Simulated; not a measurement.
# Bi2Se3 (101): surface energy and levels

Aim: for Bi2Se3, cut the (101) surface, relax it and get its surface energy and levels.

Program: an electronic-structure code. Level of theory: DFT PBE+D3(BJ), scalar-relativistic, plane waves, PAW. These are calculated values, not measurements.

2 further runs of the same task are left out: 2 set aside as unsound or not needed. Runs told in other sessions of the task aren't counted.

## Step 1: The starting structure

Symmetry: R-3m, No. 166, trigonal system. The conventional cell has a = 4.144 Å, b = 4.144 Å, c = 28.479 Å, α = 90.00°, β = 90.00°, γ = 120.00°. Around Bi (site symmetry 3m) lie 6 Se at 2.86 to 3.07 Å. Se (site symmetry -3m) is surrounded by 6 Bi at 3.07 Å. Se (site symmetry 3m) has 3 Bi at 2.86 Å in its first shell of neighbours.

Structure file:

```xyz
5
Lattice="2.0718 1.1962 9.4929 -2.0718 1.1962 9.4929 0.0000 -2.3923 9.4929" Properties=species:S:1:pos:R:3 pbc="T T T"
Bi    0.0000    0.0000   11.4151
Bi    0.0000    0.0000   17.0635
Se    0.0000    0.0000    0.0000
Se    0.0000    0.0000    5.9983
Se    0.0000    0.0000   22.4803
```

This cell was relaxed beforehand with the same method: volume 28.23 Å³/atom, gap on the mesh 0.17 eV.

## Step 2: The bulk's band edges

input.yaml

```yaml
crystal:
  lattice:
    - [2.071804925, 1.1961571313, 9.4928790108]
    - [-2.071804925, 1.1961571313, 9.4928790108]
    - [0.0, -2.3923142622, 9.4928790109]
  atoms:
    - { symbol: Bi, position: [0.4008312202, 0.4008312202, 0.4008312202] }
    - { symbol: Bi, position: [0.5991687798, 0.5991687798, 0.5991687798] }
    - { symbol: Se, position: [0.0, 0.0, 0.0] }
    - { symbol: Se, position: [0.2106243908, 0.2106243908, 0.2106243908] }
    - { symbol: Se, position: [0.7893756092, 0.7893756092, 0.7893756092] }
basis:
  ecutwfc: 420
kpoints:
  mp_grid: { grid: [12, 12, 12] }
  band_path: { path: [VBM, CBM], npoints: 2 }
hamiltonian:
  xc: pbe
  dispersion: d3bj
scf:
  occupations: { method: gaussian, width: 0.01 }
output:
  forces: true
  stress: true
  eigenvalues: true
```

The run is started by

```
$ dft run input.yaml --threads 8 --pin off --max-ram 15360MiB --backend cpu --events-out ev --progress --plain --runs-dir out
```

The log of the run, cut to the lines that bear on the results:

```text
[...]
SCF converged after 7 iterations
Free energy (F): -41204.219832 eV
[...]
E sigma→0 (E₀):  -41204.219832 eV
Fermi energy:    9.287809 eV
[...]
--- Forces (eV/Å), atoms counted from 1 ---
  atom   1  Bi     0.00000000    -0.00000000    -0.00338708
  atom   2  Bi     0.00000000     0.00000000     0.00338708
  atom   3  Se    -0.00000000     0.00000000    -0.00000000
  atom   4  Se    -0.00000000    -0.00000000    -0.00193420
  atom   5  Se     0.00000000     0.00000000     0.00193420
[...]
--- Stress (GPa, compression-positive) ---
        0.000596       0.000000       0.000000
        0.000000       0.000596      -0.000000
        0.000000      -0.000000      -0.001298
  P = ⅓ Tr σ = -0.0000 GPa (-0.000 kbar)
--- Band table (eV; the first three rows and the last of 189) ---
[...]
```

It took 10 s on 8 threads of Arm Neoverse V2, shared host; peak memory 1.2 GiB.

This run fixes the bulk's energy and where its band edges lie against its mean electrostatic potential. Its energy with the smearing taken to zero: -8240.8440 eV/atom.

## Step 3: The (101) slab

Miller indices refer to the conventional cell of the relaxed bulk, R-3m (No. 166): a = 4.144 Å, b = 4.144 Å, c = 28.479 Å, α = 90.00°, β = 90.00°, γ = 120.00°.

The slab is a (101) slab, 9.9 Å thick as cut, with 15 Å of vacuum; its outer planes are Se (top) and Se (bottom).

The slab as cut. Layers, bottom to top:

```
plane  atoms per cell  height over the lowest (Å)
    1              Se                        0.00
    2              Bi                        0.68
    3              Bi                        1.38
    4              Se                        2.06
    5              Se                        2.81
    6              Se                        3.56
    7              Bi                        4.24
    8              Bi                        4.94
    9              Se                        5.62
   10              Se                        6.37
   11              Se                        7.12
   12              Bi                        7.80
   13              Bi                        8.50
   14              Se                        9.18
   15              Se                        9.93
```

## Step 4: Single point on the unrelaxed (101) slab

The cell repeats along c, and a dipole correction in the vacuum removes the field between the copies.

input.yaml

```yaml
crystal:
  lattice:
    - [4.14360985, 0.0, 0.0]
    - [-2.071804925, 9.5679435511, 0.0]
    - [0.0, 0.0, 24.9310651012]
  atoms:
    - { symbol: Se, position: [0.6890012785, 0.378002557, 0.3008295061] }
    - { symbol: Bi, position: [0.408150231, 0.816300462, 0.327992279] }
    - { symbol: Bi, position: [0.1152937045, 0.230587409, 0.3563161731] }
    - { symbol: Se, position: [0.834442657, 0.668885314, 0.3834789461] }
    - { symbol: Se, position: [0.5234439355, 0.046887871, 0.4135574796] }
    - { symbol: Se, position: [0.212445214, 0.424890428, 0.4436360132] }
    - { symbol: Bi, position: [0.9315941665, 0.8631883329, 0.4707987862] }
    - { symbol: Bi, position: [0.63873764, 0.27747528, 0.4991226803] }
    - { symbol: Se, position: [0.3578865925, 0.715773185, 0.5262854532] }
    - { symbol: Se, position: [0.046887871, 0.093775742, 0.5563639868] }
    - { symbol: Se, position: [0.7358891495, 0.471778299, 0.5864425204] }
    - { symbol: Bi, position: [0.455038102, 0.9100762039, 0.6136052933] }
    - { symbol: Bi, position: [0.1621815755, 0.324363151, 0.6419291874] }
    - { symbol: Se, position: [0.881330528, 0.762661056, 0.6690919604] }
    - { symbol: Se, position: [0.5703318065, 0.140663613, 0.6991704939] }
basis:
  ecutwfc: 420
kpoints:
  mp_grid: { grid: [9, 4, 1] }
hamiltonian:
  xc: pbe
  dispersion: d3bj
scf:
  occupations: { method: gaussian, width: 0.05 }
output:
  forces: true
  eigenvalues: true
  write_density: true
  write_potential: true
  elf: true
  volumetric_format: npy
efield:
  axis: 3
  dipole_correction: true
  ramp_width: 0.04
```

The run is started by

```
$ dft run input.yaml --threads 8 --pin off --max-ram 15360MiB --backend cpu --events-out ev --progress --plain --runs-dir out
```

The log of the run, cut to the lines that bear on the results:

```text
Warning: crystal.symmetry: narrowed to the stabiliser of the k-point mesh — unitary ops 2 → 1; excluded 1 operation that carries a point of the 9×4×1 mesh (shift [0, 0, 0]) off the mesh (the run samples exactly the mesh kpoints.mp_grid names, as under crystal.symmetry.detect: false, and [...]
Warning: RAYON_NUM_THREADS=8 ignored (pool sized by the plan → 8); use --threads N
[...]
Pseudopotentials: kind: paw
Pseudopotential: Se, paw, valence charge 16, recommended cutoff 420 eV (normal), Se.paw
Pseudopotential: Bi, paw, valence charge 15, recommended cutoff 420 eV (normal), Bi.paw
Functional definition: PBE
[...]
Crystal: 15 atoms, lattice volume = 988.413 Å³
Basis set: ecut = 420 eV, 19255 PW (Γ), exchange–correlation on 60×144×360 points (8 copies of the dense FFT grid, shifted against one another)
Bands: 141, of which v1, the nominal top of the filled ones, is band 117 counted from 1 (116 counted from 0)
Symmetry: 1 space group operations
k-points: 19 of 36 (time reversal used)
[...]
WARN: The output density's exchange-correlation potential varies sharply where the density is thin. Do not read a vacuum level from v_tot or v_xc, or from such a field of the output density. On a cell that repeats whose density bears no net charge and no dipole along the vacuum's axis use [...]
SCF converged after 12 iterations
Free energy (F): -123607.923379 eV
[...]
E sigma→0 (E₀):  -123607.922193 eV
Entropy (-TS):   -0.002372 eV (-0.158 meV/atom)
Fermi energy:    0.998308 eV
Dipole field:    D = -0.054471 V/Å  (p = -0.297536 e·Å, saw-weighted, corrected)
Work function:   Φ+ = 5.8354 eV   Φ− = 4.4774 eV
Levels:          The Fermi level and band energies are counted from a zero that moves with the ramp; work functions are not
[...]
--- Forces (eV/Å), atoms counted from 1 ---
  atom   1  Se     0.00015637    -0.66494113     0.48378574
  atom   2  Bi     0.00061830    -0.13974451     1.20078946
  atom   3  Bi    -0.00025317     1.34751278    -0.76092783
  atom   4  Se    -0.00049981     0.20903460    -0.87443884
  atom   5  Se    -0.00009015    -0.69190139    -0.31050145
  atom   6  Se     0.00031894    -0.06420361    -0.47065288
  atom   7  Bi    -0.00018855     0.01443924     0.68525804
  atom   8  Bi    -0.00011965     0.07705316     0.58411902
[...]
--- Band table (eV; the first three rows and the last of 19) ---
[...]
```

Wall time 54 s (8 threads of Arm Neoverse V2, shared host); peak memory 5.6 GiB.

Read from this run: work function 5.84 eV (top face), 4.48 eV (bottom face); gap on the mesh 0.08 eV, too small against the smearing to count; dipole along +c -0.298 e·Å per cell.

The maps below are laid out on this run's own conventional cell (a, b, c = 19.136, 4.144, 24.931 Å).

Density in a lattice plane of the grid's cell (edges 19.14 and 24.93 Å, at 0.000 of the third edge), which holds Se and Bi.

Ten even steps from '0' (0.00 e/Å³) to '9' (25.97 e/Å³):
```
000000000000000000
000000000000000000
000000000000000000
000000000000000000
000000000000000000
000000000080000000
000200000000000020
000000002000030000
090000000000000000
000000000001100000
000090000000000001
000000000100000400
002000010000000000
000000000000310000
000000000000000000
000000000000000000
000000000000000000
000000000000000000
000000000000000000
000000000000000000
```
Columns run along the first of these edges and rows up along the second, over one cell in 18 and 20 even steps from the bottom left corner. Atoms in the plane (fractional): Se at (0.69, 0.30), Bi at (0.41, 0.33), Bi at (0.12, 0.36), Se at (0.83, 0.38), Se at (0.52, 0.41), Se at (0.21, 0.44), Bi at (0.93, 0.47), Bi at (0.64, 0.50), Se at (0.36, 0.53), Se at (0.05, 0.56), Se at (0.74, 0.59), Bi at (0.46, 0.61), Bi at (0.16, 0.64), Se at (0.88, 0.67), Se at (0.57, 0.70).

ELF in the same plane.

Ten even steps from '0' (0.00) to '9' (0.85):
```
000000000000000000
000000000000000000
000000000000000000
000000000010000000
000000000597200251
001440000838301998
004150025376031966
584420031500659030
927002993003489000
361351982022210045
301838011974300343
024683014792008681
052400234421775960
044100555207593000
000000165006982000
000000000001210000
000000000000000000
000000000000000000
000000000000000000
000000000000000000
```
Columns run along the first of these edges and rows up along the second, over one cell in 18 and 20 even steps from the bottom left corner. Atoms in the plane (fractional): Se at (0.69, 0.30), Bi at (0.41, 0.33), Bi at (0.12, 0.36), Se at (0.83, 0.38), Se at (0.52, 0.41), Se at (0.21, 0.44), Bi at (0.93, 0.47), Bi at (0.64, 0.50), Se at (0.36, 0.53), Se at (0.05, 0.56), Se at (0.74, 0.59), Bi at (0.46, 0.61), Bi at (0.16, 0.64), Se at (0.88, 0.67), Se at (0.57, 0.70).

Both are smooth fields of the valence electrons: close to the nuclei they are not physical.

Outside the cores ELF peaks at 0.86 beside Se, off the lines to its neighbours, 0.9 Å from Se; 0.83 in the shell around Se, 0.8 Å from Se; 0.66 beside Bi, off the lines to its neighbours, 1.7 Å from Bi.

(Part 1 of 2 ends here.)
